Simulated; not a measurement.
**TaMoN: a Ta atom hops into a vacancy**

One Ta atom is taken out of a 2×2×1 supercell of TaMoN. How high is the barrier for its neighbour Ta14, 3.41 Å away, to move into the hole? The program relaxes both ends, then the band.

Program: an electronic-structure code. Level of theory: DFT PBE, plane waves, PAW, scalar-relativistic, no spin polarisation. These are calculated values, not measurements.

### 1 The starting structure

The cell holds 23 atoms (Mo8N8Ta7): a = 6.233 Å, b = 6.233 Å, c = 7.889 Å, α = 90.00°, β = 90.00°, γ = 90.00°.

The empty site lies at (1.59, 0.01, 5.27) Å, and Ta14 starts at (3.10, 1.55, 2.62) Å. All atoms were shaken by about 0.02 Å to break the symmetry.

Its coordinates follow in the input file.

### 2 Relaxing the ends and the band

crystal.atoms is the first end and neb.final_atoms the second, which differs in Ta14 alone.

Input file input.yaml:

```yaml
crystal:
  lattice:
    - [6.232504, 0.0, 0.0]
    - [0.0, 6.232504, 0.0]
    - [0.0, 0.0, 7.889245]
  atoms:
    - { symbol: Mo, position: [-0.00199158, 0.25510746, 0.90083614] }
    - { symbol: Mo, position: [0.25415713, 0.00368534, 0.103426] }
    - { symbol: Ta, position: [0.00064424, 0.25291656, 0.33234125] }
    - { symbol: "N", position: [0.00511659, 0.24899066, 0.61564662] }
    - { symbol: "N", position: [0.2513929, 0.00036479, 0.37980472] }
    - { symbol: Mo, position: [0.00140805, 0.75332712, 0.9004252] }
    - { symbol: Mo, position: [0.2434637, 0.4989003, 0.09857101] }
    - { symbol: Ta, position: [-0.00455514, 0.75209457, 0.3343002] }
    - { symbol: Ta, position: [0.2487259, 0.4938345, 0.66210357] }
    - { symbol: "N", position: [-0.00159748, 0.75260656, 0.61739376] }
    - { symbol: "N", position: [0.25132658, 0.49881092, 0.38523552] }
    - { symbol: Mo, position: [0.49940941, 0.25017098, 0.90381922] }
    - { symbol: Mo, position: [0.74783007, 3.025e-05, 0.10136466] }
    - { symbol: Ta, position: [0.49817257, 0.24831125, 0.33245177] }
    - { symbol: Ta, position: [0.75288013, 0.00342488, 0.66317156] }
    - { symbol: "N", position: [0.49324096, 0.25200024, 0.62068741] }
    - { symbol: "N", position: [0.74538319, 0.00413359, 0.38662664] }
    - { symbol: Mo, position: [0.50028809, 0.74982747, 0.90112686] }
    - { symbol: Mo, position: [0.75283542, 0.50135291, 0.10147132] }
    - { symbol: Ta, position: [0.50376323, 0.75934661, 0.33056229] }
    - { symbol: Ta, position: [0.74500396, 0.50571965, 0.66769919] }
    - { symbol: "N", position: [0.49319699, 0.74851519, 0.61445562] }
    - { symbol: "N", position: [0.74941416, 0.50336762, 0.38454375] }
kpoints:
  mp_grid: { grid: [2, 2, 2] }
magnetization:
  spin_polarized: false
scf:
  occupations: { method: fermi_dirac, width: 0.1 }
hamiltonian:
  pseudopotentials: { kind: paw }
  xc: pbe
basis:
  ecutwfc: 420
neb:
  images: 5
  relax_end_points: true
  climbing: true
  f_tol: 0.05
  max_iterations: 40
  order_check: false
  final_atoms:
    - { symbol: Mo, position: [-0.00199158, 0.25510746, 0.90083614] }
    - { symbol: Mo, position: [0.25415713, 0.00368534, 0.103426] }
    - { symbol: Ta, position: [0.00064424, 0.25291656, 0.33234125] }
    - { symbol: "N", position: [0.00511659, 0.24899066, 0.61564662] }
    - { symbol: "N", position: [0.2513929, 0.00036479, 0.37980472] }
    - { symbol: Mo, position: [0.00140805, 0.75332712, 0.9004252] }
    - { symbol: Mo, position: [0.2434637, 0.4989003, 0.09857101] }
    - { symbol: Ta, position: [-0.00455514, 0.75209457, 0.3343002] }
    - { symbol: Ta, position: [0.2487259, 0.4938345, 0.66210357] }
    - { symbol: "N", position: [-0.00159748, 0.75260656, 0.61739376] }
    - { symbol: "N", position: [0.25132658, 0.49881092, 0.38523552] }
    - { symbol: Mo, position: [0.49940941, 0.25017098, 0.90381922] }
    - { symbol: Mo, position: [0.74783007, 3.025e-05, 0.10136466] }
    - { symbol: Ta, position: [0.25481441, 0.00223729, 0.66778952] }
    - { symbol: Ta, position: [0.75288013, 0.00342488, 0.66317156] }
    - { symbol: "N", position: [0.49324096, 0.25200024, 0.62068741] }
    - { symbol: "N", position: [0.74538319, 0.00413359, 0.38662664] }
    - { symbol: Mo, position: [0.50028809, 0.74982747, 0.90112686] }
    - { symbol: Mo, position: [0.75283542, 0.50135291, 0.10147132] }
    - { symbol: Ta, position: [0.50376323, 0.75934661, 0.33056229] }
    - { symbol: Ta, position: [0.74500396, 0.50571965, 0.66769919] }
    - { symbol: "N", position: [0.49319699, 0.74851519, 0.61445562] }
    - { symbol: "N", position: [0.74941416, 0.50336762, 0.38454375] }
```

Command:

```
$ dft run input.yaml --threads 4 --pin off --max-ram 8192MiB --backend cpu --events-out ev --progress --plain --runs-dir out
```

The log of the run (excerpt; [...] marks lines left out):

```text
Warning: neb: disabling space-group detection — the band's intermediate images generally break the endpoint symmetry, so no spatial operation reduces the k-mesh or symmetrises the density, except that a semilocal band can use its path's symmetry ahead of convergence; time reversal is [...]
Warning: RAYON_NUM_THREADS=4 ignored (pool sized by the plan → 4); use --threads N
[...]
Pseudopotentials: kind: paw
Pseudopotential: Mo, paw, valence charge 14, recommended cutoff 420 eV (normal), Mo.paw
Pseudopotential: Ta, paw, valence charge 13, recommended cutoff 420 eV (normal), Ta.paw
Pseudopotential: N, paw, valence charge 5, recommended cutoff 420 eV (normal), N.paw
Functional definition: PBE
[...]
parallel-image band execution: 4 concurrent image workers
NEB image 0
Crystal: 23 atoms, lattice volume = 306.451 Å³
Basis set: ecut = 420 eV, 5999 PW (Γ), exchange–correlation on 90×90×108 points (8 copies of the dense FFT grid, shifted against one another)
Bands: 146, of which v1, the nominal top of the filled ones, is band 122 counted from 1 (121 counted from 0)
Symmetry: 1 space group operations
k-points: 8
[...]
SCF iter   1: F=—  HF=-112259.968863 eV  |F-HF|=—  |Δ(HF+E_count)|=         —  Δρ=6.46e-3  dr2=2.29e-1  ethr=1.77e-3  ⟨swp⟩=6.8  Hψ=4648  notcnv=0
[...]
NSCF: frozen V_eff on 8 k-points
NEB image 6
[...]
NSCF: frozen V_eff on 8 k-points
NEB end point (image 0): max|allowed force component| = 2.085e0 eV/Å (the criterion of neb.relax_end_points is 1.000e-2)
NEB end point (image 6): max|allowed force component| = 1.886e0 eV/Å (the criterion of neb.relax_end_points is 1.000e-2)
NEB image 0, for its relaxation
[...]
NEB image 0, for its relaxation
[...]
NEB image 0, for its relaxation
[...]
SCF iter   6: F=—  HF=-112261.658663 eV  |F-HF|=—  |Δ(HF+E_count)|=   1.65e-4  Δρ=3.74e-5  dr2=4.46e-6  ethr=7.35e-9  ⟨swp⟩=3.0  Hψ=2046  notcnv=0  defer=1
```

### 3 The output, continued

Output, continued (excerpt; [...] marks lines left out):

```text
SCF iter   7: F=—  HF=-112261.658663 eV  |F-HF|=—  |Δ(HF+E_count)|=   1.11e-7  Δρ=1.11e-5  dr2=2.43e-7  ethr=1.84e-9  ⟨swp⟩=2.0  Hψ=1659  notcnv=0  defer=1
[...]
NEB image 0, for its relaxation
[...]
NEB image 0, for its relaxation
[...]
NEB image 0, for its relaxation
[...]
NEB image 0
[...]
NSCF: frozen V_eff on 8 k-points
NEB end point (image 0): relaxed in 41 SCF iterations, 1.734666 eV lower, largest move of an atom 0.155 Å; not tested for a saddle point
NEB image 6, for its relaxation
[...]
NEB image 6, for its relaxation
[...]
NEB image 6, for its relaxation
[...]
NEB image 6, for its relaxation
[...]
NEB image 6, for its relaxation
[...]
NEB image 6, for its relaxation
[...]
NEB image 6
[...]
NSCF: frozen V_eff on 8 k-points
NEB end point (image 6): relaxed in 41 SCF iterations, 1.529353 eV lower, largest move of an atom 0.156 Å; not tested for a saddle point
NEB image 1
SCF iter   1: F=—  HF=-112259.976951 eV  |F-HF|=—  |Δ(HF+E_count)|=         —  Δρ=1.04e-2  dr2=1.42e0  ethr=1.77e-3  ⟨swp⟩=6.8  Hψ=4550  notcnv=0
```

### 4 The output, continued

The log, continued (excerpt; [...] marks lines left out):

```text
[...]
SCF iter   2: F=—  HF=-112259.898157 eV  |F-HF|=—  |Δ(HF+E_count)|=   7.88e-2  Δρ=5.52e-3  dr2=4.97e-1  ethr=5.86e-4  ⟨swp⟩=1.4  Hψ=1347  notcnv=0
[...]
NEB image 2
[...]
NEB image 3
[...]
NEB image 4
[...]
NEB image 5
[...]
SCF iter   9: F=-112259.857548 eV  HF=-112259.857548 eV  |F-HF|=6.72e-9  |Δ(HF+E_count)|=   7.23e-8  Δρ=2.48e-6  dr2=3.96e-8  ethr=4.12e-11  ⟨swp⟩=5.0  Hψ=4009  notcnv=0
[...]
NEB iter   1: max|band force component| = 1.880e1 eV/Å  barrier→ = 15.5414 eV  barrier← = 15.5414 eV  Δτ_max = 0.2000 Å  (70 SCF iters)
[...]
NEB iter   6: max|band force component| = 8.678e-2 eV/Å  barrier→ = 5.2678 eV  barrier← = 5.2678 eV  CI = image 3  Δτ_max = 0.0057 Å  (35 SCF iters)
NEB iter   7: max|band force component| = 4.721e-2 eV/Å  barrier→ = 5.2656 eV  barrier← = 5.2656 eV  CI = image 3  Δτ_max = 0.0000 Å  (30 SCF iters)
SCF converged after 6 iterations
[...]
    - { symbol: Mo, position: [0.741182694214707, 0.0008248233569606941, 0.09404384396885192] }
    - { symbol: Ta, position: [0.374272073110426, 0.12666933121838775, 0.5002449474474923] }
    - { symbol: Ta, position: [0.7774755613984093, 0.0031702951824582656, 0.6662593302336371] }
    - { symbol: N, position: [0.5390955687041116, 0.29153014627010054, 0.6646046086202579] }
    - { symbol: N, position: [0.7236233672085723, -0.0016697201542903773, 0.3763080355993665] }
    - { symbol: Mo, position: [0.5001191696591908, 0.7597574372103522, 0.9064563315782665] }
    - { symbol: Mo, position: [0.7471264974549356, 0.4995593291408758, 0.09201265917994352] }
    - { symbol: Ta, position: [0.49777455610425064, 0.723466101109716, 0.334239564938012] }
    - { symbol: Ta, position: [0.7674654726535854, 0.5199042600887691, 0.6642658073388233] }
    - { symbol: N, position: [0.5026197313820834, 0.7773098788781795, 0.6241927210413843] }
    - { symbol: N, position: [0.7403944441904111, 0.4928261795369622, 0.378613976602836] }
```

Run time: 7.4 min. Hardware: 4 threads of Arm Neoverse V1, shared host; peak memory 2.4 GiB.

### 5 The band, image by image

Images 0 and 6 are the ends. Energies count from image 0; the path length is the program's own measure over all atoms.

```
image  path (Å)  energy (eV)  Ta14 x y z (Å)  band force (eV/Å)
    0     0.000       0.0000  3.09 1.55 2.72                  -
    1     0.627       1.0469  2.87 1.32 3.10              0.027
    2     1.255       3.3744  2.61 1.06 3.49              0.037
   3*     1.882       5.2656  2.33 0.79 3.95              0.047
    4     2.509       3.3744  2.06 0.52 4.40              0.037
    5     3.137       1.0469  1.80 0.25 4.79              0.027
    6     3.764       0.0000  1.58 0.03 5.17                  -
```

The star marks the climbing image.

image, energy (eV) and a bar:
```
        0      0.000 
        1      1.047 ######
        2      3.374 ###################
        3      5.266 ##############################
        4      3.374 ###################
        5      1.047 ######
        6      0.000
```

The top of the band by iteration:

```
iteration  highest image above image 0 (eV)  largest band force (eV/Å)
        1                           15.5414                     18.795
        2                            7.4759                      6.895
        3                            6.0589                      2.221
        4                            5.4231                      0.905
        5                            5.2912                      0.218
        6                            5.2678                      0.087
        7                            5.2656                      0.047
```

Positions of all images (Å):

```xyz
23
Lattice="6.233 0.000 0.000 0.000 6.233 0.000 0.000 0.000 7.889" Properties=species:S:1:pos:R:3 pbc="T T T" image=0 dE=0.0000
Mo    0.006    1.556    7.136
Mo    1.553    0.010    0.697
Ta    0.017    1.546    2.724
N    -0.067    1.630    4.947
N     1.553    0.010    2.876
Mo    0.006    4.696    7.136
Mo    1.553    3.126    0.709
Ta    0.017    4.706    2.724
Ta    1.553    3.126    5.211
N    -0.067    4.623    4.947
N     1.553    3.126    2.934
Mo    3.099    1.556    7.136
Mo    4.669    0.010    0.708
Ta    3.089    1.546    2.724
Ta    4.669    0.010    5.211
N     3.172    1.630    4.947
N     4.669    0.010    2.934
Mo    3.099    4.696    7.136
Mo    4.669    3.126    0.707
Ta    3.089    4.706    2.724
Ta    4.669    3.126    5.300
N     3.172    4.623    4.947
N     4.669    3.126    2.933
23
Lattice="6.233 0.000 0.000 0.000 6.233 0.000 0.000 0.000 7.889" Properties=species:S:1:pos:R:3 pbc="T T T" image=1 dE=1.0469
Mo    0.026    1.579    7.133
Mo    1.538   -0.005    0.681
Ta   -0.083    1.544    2.666
N     0.004    1.658    4.934
N     1.431   -0.112    2.847
Mo    0.022    4.712    7.136
Mo    1.556    3.106    0.723
Ta   -0.043    4.647    2.694
Ta    1.557    3.229    5.230
N    -0.004    4.686    4.922
N     1.527    3.047    2.954
Mo    3.133    1.591    7.184
Mo    4.648    0.013    0.723
Ta    2.868    1.325    3.099
Ta    4.772    0.015    5.230
N     3.199    1.656    5.108
N     4.590   -0.015    2.954
Mo    3.122    4.716    7.133
Mo    4.664    3.121    0.718
Ta    3.087    4.607    2.666
Ta    4.716    3.173    5.260
N     3.200    4.694    4.934
N     4.622    3.079    2.957
23
Lattice="6.233 0.000 0.000 0.000 6.233 0.000 0.000 0.000 7.889" Properties=species:S:1:pos:R:3 pbc="T T T" image=2 dE=3.3744
Mo    0.040    1.580    7.138
Mo    1.529   -0.014    0.667
Ta   -0.156    1.552    2.632
N     0.093    1.632    4.930
N     1.335   -0.207    2.761
Mo    0.021    4.710    7.147
Mo    1.555    3.086    0.736
Ta   -0.094    4.596    2.674
Ta    1.563    3.283    5.252
N     0.033    4.723    4.903
N     1.553    2.972    2.966
Mo    3.144    1.602    7.227
Mo    4.629    0.012    0.736
Ta    2.607    1.064    3.490
Ta    4.826    0.020    5.252
N     3.278    1.735    5.224
N     4.515    0.010    2.966
Mo    3.123    4.730    7.138
Mo    4.666    3.123    0.714
Ta    3.095    4.534    2.632
Ta    4.758    3.215    5.240
N     3.175    4.782    4.930
N     4.615    3.072    2.973
23
Lattice="6.233 0.000 0.000 0.000 6.233 0.000 0.000 0.000 7.889" Properties=species:S:1:pos:R:3 pbc="T T T" image=3 dE=5.2656
Mo    0.046    1.574    7.151
Mo    1.522   -0.021    0.646
Ta   -0.181    1.559    2.637
N     0.155    1.590    4.924
N     1.305   -0.238    2.650
Mo    0.009    4.698    7.167
Mo    1.548    3.076    0.742
Ta   -0.118    4.571    2.653
Ta    1.563    3.303    5.256
N     0.051    4.740    4.906
N     1.533    2.967    2.969
Mo    3.143    1.600    7.247
Mo    4.619    0.005    0.742
Ta    2.333    0.789    3.947
Ta    4.846    0.020    5.256
N     3.360    1.817    5.243
N     4.510   -0.010    2.969
Mo    3.117    4.735    7.151
Mo    4.656    3.114    0.726
Ta    3.102    4.509    2.637
Ta    4.783    3.240    5.241
N     3.133    4.845    4.924
N     4.615    3.072    2.987
23
Lattice="6.233 0.000 0.000 0.000 6.233 0.000 0.000 0.000 7.889" Properties=species:S:1:pos:R:3 pbc="T T T" image=4 dE=3.3744
Mo    0.036    1.567    7.157
Mo    1.521   -0.022    0.666
Ta   -0.161    1.559    2.641
N     0.150    1.569    4.927
N     1.387   -0.156    2.670
Mo   -0.001    4.689    7.179
Mo    1.542    3.082    0.756
Ta   -0.093    4.597    2.653
Ta    1.571    3.278    5.261
N     0.050    4.740    4.920
N     1.491    3.029    2.963
Mo    3.136    1.593    7.226
Mo    4.625   -0.001    0.756
Ta    2.058    0.515    4.403
Ta    4.821    0.027    5.261
N     3.330    1.787    5.132
N     4.572   -0.052    2.963
Mo    3.110    4.725    7.157
Mo    4.644    3.101    0.746
Ta    3.102    4.529    2.641
Ta    4.759    3.216    5.219
N     3.112    4.839    4.927
N     4.632    3.089    2.990
23
Lattice="6.233 0.000 0.000 0.000 6.233 0.000 0.000 0.000 7.889" Properties=species:S:1:pos:R:3 pbc="T T T" image=5 dE=1.0469
Mo    0.017    1.566    7.170
Mo    1.532   -0.011    0.709
Ta   -0.107    1.565    2.663
N     0.075    1.594    4.939
N     1.467   -0.077    2.786
Mo    0.001    4.691    7.176
Mo    1.543    3.095    0.760
Ta   -0.051    4.638    2.633
Ta    1.578    3.204    5.227
N     0.044    4.733    4.936
N     1.465    3.118    2.959
Mo    3.127    1.584    7.212
Mo    4.639    0.000    0.760
Ta    1.797    0.254    4.794
Ta    4.748    0.035    5.227
N     3.234    1.691    5.046
N     4.661   -0.079    2.959
Mo    3.109    4.706    7.170
Mo    4.643    3.100    0.757
Ta    3.108    4.583    2.663
Ta    4.708    3.164    5.199
N     3.138    4.764    4.939
N     4.669    3.126    2.971
23
Lattice="6.233 0.000 0.000 0.000 6.233 0.000 0.000 0.000 7.889" Properties=species:S:1:pos:R:3 pbc="T T T" image=6 dE=0.0000
Mo   -0.004    1.569    7.185
Mo    1.566    0.023    0.757
Ta   -0.004    1.569    2.682
N    -0.004    1.569    4.959
N     1.493   -0.051    2.946
Mo   -0.004    4.685    7.186
Mo    1.566    3.115    0.757
Ta   -0.004    4.685    2.593
Ta    1.577    3.105    5.169
N    -0.004    4.685    4.960
N     1.493    3.189    2.946
Mo    3.113    1.569    7.196
Mo    4.659    0.023    0.757
Ta    1.577    0.033    5.169
Ta    4.649    0.033    5.169
N     3.113    1.569    5.017
N     4.732   -0.051    2.946
Mo    3.112    4.685    7.185
Mo    4.659    3.115    0.757
Ta    3.112    4.685    2.682
Ta    4.649    3.105    5.169
N     3.113    4.685    4.959
N     4.732    3.189    2.946
```

### 6 What came out

```
                    quantity                                                                   value
      relaxation of the ends  1.735 eV lower, moves up to 0.15 Å; 1.529 eV lower, moves up to 0.16 Å
            barrier forwards                                                                 5.27 eV
           barrier backwards                                                                 5.27 eV
second end relative to first                                                                0.000 eV
               highest image                                                   3 of 0 to 6, climbing
             band iterations                                                                       7
```

What this shows: The top lies 5.27 eV above the first end, or 204 kT at room temperature, which at an assumed attempt frequency of 10^13 s⁻¹ means a rate near 10^-75 s⁻¹. Both ends agree in energy to 1 meV. The input switches the test of curvatures off, so the top was not shown to be a first-order saddle. The cell of 23 atoms is small, so the barrier is not converged with size. The k-mesh is coarse for this cell.
